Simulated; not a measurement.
# Mg4H7F: levels at named points

Aim: the gap, band edges and levels at named points of Mg4H7F.

Computed with an electronic-structure code (DFT PBEsol, scalar-relativistic, plane waves, PAW, unless a step's input says otherwise).

That is the level of the relaxation; later steps name their own.

## Step 1: The starting structure

The structure is orthorhombic, space group Imm2 (No. 44). The conventional cell has a = 6.056 Å, b = 6.403 Å, c = 6.403 Å, α = 90.00°, β = 90.00°, γ = 90.00°. Mg (site symmetry mm2) is surrounded by 5 H at 1.96 Å and 1 F at 1.96 Å. Mg (site symmetry mm2) is surrounded by 6 H at 1.96 Å. Mg (site symmetry m) has 5 H at 1.96 Å and 1 F at 1.96 Å as nearest neighbours. F (site symmetry mm2) has 3 Mg at 1.96 Å as nearest neighbours. H (site symmetry mm2) is surrounded by 3 Mg at 1.96 Å. Around H (site symmetry 1) lie 3 Mg at 1.96 Å.

As a file:

```cif
data_structure
_symmetry_space_group_name_H-M 'P 1'
_symmetry_Int_Tables_number 1
_cell_length_a 5.4469
_cell_length_b 5.4469
_cell_length_c 5.4469
_cell_angle_alpha 107.999
_cell_angle_beta 107.999
_cell_angle_gamma 112.457
_cell_volume 124.15
loop_
_atom_site_label
_atom_site_type_symbol
_atom_site_fract_x
_atom_site_fract_y
_atom_site_fract_z
_atom_site_occupancy
Mg1 Mg 0.50000 0.50000 0.00000 1
Mg2 Mg 0.00000 0.00000 0.00000 1
Mg3 Mg 0.25000 0.75000 0.50000 1
Mg4 Mg 0.75000 0.25000 0.50000 1
F1 F 0.50000 0.19400 0.69400 1
H1 H 0.00000 0.69400 0.69400 1
H2 H 0.55600 0.75000 0.80600 1
H3 H 0.05600 0.25000 0.80600 1
H4 H 0.50000 0.80600 0.30600 1
H5 H 0.00000 0.30600 0.30600 1
H6 H 0.94400 0.75000 0.19400 1
H7 H 0.44400 0.25000 0.19400 1
```

## Step 2: A first look at the start

Contents of input.yaml:

```yaml
crystal:
  lattice:
    - [0.0, 4.52776806, -3.02783462]
    - [0.0, -4.52776806, -3.02783462]
    - [-4.52776806, 0.0, 3.02783462]
  atoms:
    - { symbol: Mg, position: [0.5, 0.5, 0.0] }
    - { symbol: Mg, position: [0.0, 0.0, 0.0] }
    - { symbol: Mg, position: [0.25, 0.75, 0.5] }
    - { symbol: Mg, position: [0.75, 0.25, 0.5] }
    - { symbol: F, position: [0.5, 0.194, 0.694] }
    - { symbol: H, position: [0.0, 0.694, 0.694] }
    - { symbol: H, position: [0.556, 0.75, 0.806] }
    - { symbol: H, position: [0.056, 0.25, 0.806] }
    - { symbol: H, position: [0.5, 0.806, 0.306] }
    - { symbol: H, position: [0.0, 0.306, 0.306] }
    - { symbol: H, position: [0.944, 0.75, 0.194] }
    - { symbol: H, position: [0.444, 0.25, 0.194] }
basis:
  ecutwfc: 420
kpoints:
  mp_grid: { grid: [4, 4, 4] }
hamiltonian:
  xc: pbesol
scf:
  occupations: { method: gaussian, width: 0.1 }
output:
  forces: true
  stress: true
  eigenvalues: true
```

Run with:

```
$ dft run input.yaml --threads 4 --pin off --max-ram 10240MiB --backend cpu --events-out ev --progress --plain --runs-dir out
```

Log, shortened:

```text
[...]
SCF converged after 7 iterations
Free energy (F): -8562.454217 eV
[...]
E sigma→0 (E₀):  -8562.454217 eV
Fermi energy:    4.155468 eV
[...]
--- Forces (eV/Å), atoms counted from 1 ---
  atom   1  Mg    -0.21422991    -0.21422991     0.00000000
  atom   2  Mg     0.00017281     0.00017281    -0.00000000
  atom   3  Mg     0.13421191     0.13421191     0.23915672
  atom   4  Mg     0.13421191     0.13421191    -0.23915672
  atom   5  F     -0.15798376    -0.15798376     0.00000000
  atom   6  H     -0.03495127    -0.03495127     0.00000000
  atom   7  H      0.03485880    -0.04129591     0.01444760
  atom   8  H      0.03485880    -0.04129591    -0.01444760
[...]
--- Stress (GPa, compression-positive) ---
       -0.322316       0.713757       0.000000
        0.713757      -0.322316       0.000000
        0.000000       0.000000      -0.167113
  P = ⅓ Tr σ = -0.2706 GPa (-2.706 kbar)
--- Band table (eV; the first three rows and the last of 18) ---
[...]
```

Wall time 1.5 s (4 threads of Arm Neoverse V2, shared host); peak memory 0.39 GiB.

From the probe: pressure -0.3 GPa, largest force 0.31 eV/Å, gap on this mesh 3.81 eV. By this gap the next run takes a mesh of 6×6×6 and a smearing of 0.02 eV.

(Part 1 of 3 ends here.)
